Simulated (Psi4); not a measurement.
# C2H4AlCl (SMILES C=[CH][AlH][Cl]): TPSSh/6-311+G(d,p) (density fitting, sweep point 8)

Aim: energy and gradient of C2H4AlCl. 

The results are computed with Psi4 1.11.

6 further runs of the same task are left out: 3 that didn't finish, 3 set aside as unsound or not needed.

## 1. The structure to begin with

C2H4AlCl has 8 atoms, charge 0, and is taken as a singlet. SMILES: `C=[CH][AlH][Cl]`. The shape is that of a PBE0-D4/def2-TZVP optimisation. This is one conformer, not always the lowest.

Bond lengths: C1–C2 1.335 Å, C2–Al3 1.929 Å, Al3–Cl4 2.104 Å, C1–H5 1.088 Å, C1–H6 1.088 Å, C2–H7 1.090 Å, Al3–H8 1.576 Å. Angles: C1–C2–Al3 121.5°, C2–Al3–Cl4 116.6°, C1–C2–H7 117.1°, Al3–C2–H7 121.4°, C2–C1–H5 121.8°, C2–C1–H6 122.6°, C2–Al3–H8 125.7°, Cl4–Al3–H8 117.6°, H5–C1–H6 115.6°.

## 2. Energy and gradient at TPSSh/6-311+G(d,p) (density fitting, sweep point 8)

Input file job.inp:

```
memory 1.6 GB

molecule mol {
  0 1
  C     -0.360500     1.303800    -0.310600
  C      0.455600     0.478900     0.350300
  Al     0.279600    -1.437300     0.212700
  Cl    -1.264200    -2.156100    -1.022900
  H     -1.156200     0.930300    -0.951000
  H     -0.276800     2.387000    -0.246600
  H      1.226800     0.936000     0.970800
  H      1.187800    -2.499800     0.941600
  symmetry c1
}

set {
  basis 6-311+G**
  scf_type df
  level_shift 0.5
}

energy_value, wavefunction = gradient('tpssh', return_wfn=True)
```

Started as:

```console
$ psi4 -n 1 job.inp job.out
```

job.out:

```text
[...]
  Running in c1 symmetry.
[...]
  Nuclear repulsion =  172.957670444223368
[...]
  Multiplicity = 1
[...]
  Nalpha       = 23
  Nbeta        = 23
[...]
    Number of basis functions: 128
[...]
   @DF-RKS iter   1:  -780.96814542960806   -3.20937e-01   6.78733e-03 ADIIS/DIIS
[...]
   @DF-RKS iter  12:  -781.36151048707461   -3.18323e-12   2.86358e-09 DIIS
[...]
    Orbital Energies [Eh]
    ---------------------
    Doubly Occupied:
       1A   -101.377556     2A    -55.919447     3A    -10.132620
       4A    -10.108579     5A     -9.367788     6A     -7.114067
       7A     -7.110598     8A     -7.109590     9A     -4.095758
      10A     -2.644495    11A     -2.638656    12A     -2.634581
      13A     -0.787460    14A     -0.750477    15A     -0.561637
      16A     -0.458646    17A     -0.414816    18A     -0.387626
      19A     -0.335371    20A     -0.319406    21A     -0.314309
      22A     -0.284045    23A     -0.281849
[...]
  @DF-RKS Final Energy:  -781.36151048707461
   => Energetics <=
    Nuclear Repulsion Energy =            172.9576704442233677
    One-Electron Energy =               -1421.8049316811266181
    Two-Electron Energy =                 521.0616145263420549
    DFT Exchange-Correlation Energy =     -53.5758637765134509
    Empirical Dispersion Energy =           0.0000000000000000
    VV10 Nonlocal Energy =                  0.0000000000000000
    Total Energy =                       -781.3615104870746109
[...]
 Multipole Moments:
 ------------------------------------------------------------------------------------
     Multipole            Electronic (a.u.)      Nuclear  (a.u.)        Total (a.u.)
 ------------------------------------------------------------------------------------
 L = 1.  Multiply by 2.5417464519 to convert [e a0] to [Debye]
 Dipole X            :         -2.1594604            2.5500808            0.3906204
 Dipole Y            :         -6.2724676            6.8795713            0.6071037
 Dipole Z            :         -1.7088537            2.0203277            0.3114741
 Magnitude           :                                                    0.7862412
[...]
  -Total Gradient:
     Atom            X                  Y                   Z
    ------   -----------------  -----------------  -----------------
       1        0.005526127694    -0.006415903523     0.004456642354
       2       -0.005244816102     0.004179405766    -0.004234097007
       3       -0.003859532634     0.002254169623    -0.003105515887
       4        0.003416231036     0.001927977532     0.002737217934
       5        0.000636629329    -0.000469769507     0.000520190777
       6        0.000257233309    -0.000935772903     0.000207993963
       7       -0.000898839009    -0.000494168052    -0.000711548112
       8        0.000375007837     0.000067507367     0.000292131142
[...]
```

Run time: 61 s. Hardware: 1 thread of Intel Xeon Platinum 8259CL at 2.50GHz (Skylake/Cascade Lake), shared host; peak memory 0.89 GiB.

## 3. What came out

Level: TPSSh/6-311+G** (density fitting, sweep point 8).

| quantity | value |
| --- | --- |
| total energy | -781.36151 Eh |
| dipole moment | 2.00 D |
| HOMO energy | -7.67 eV |
| LUMO energy | -2.13 eV |
| HOMO–LUMO gap | 5.54 eV |
| largest force on an atom | 0.492 eV/Å |

In words: The largest force is 0.49 eV/Å: the shape isn't a stationary point for this species at this level.
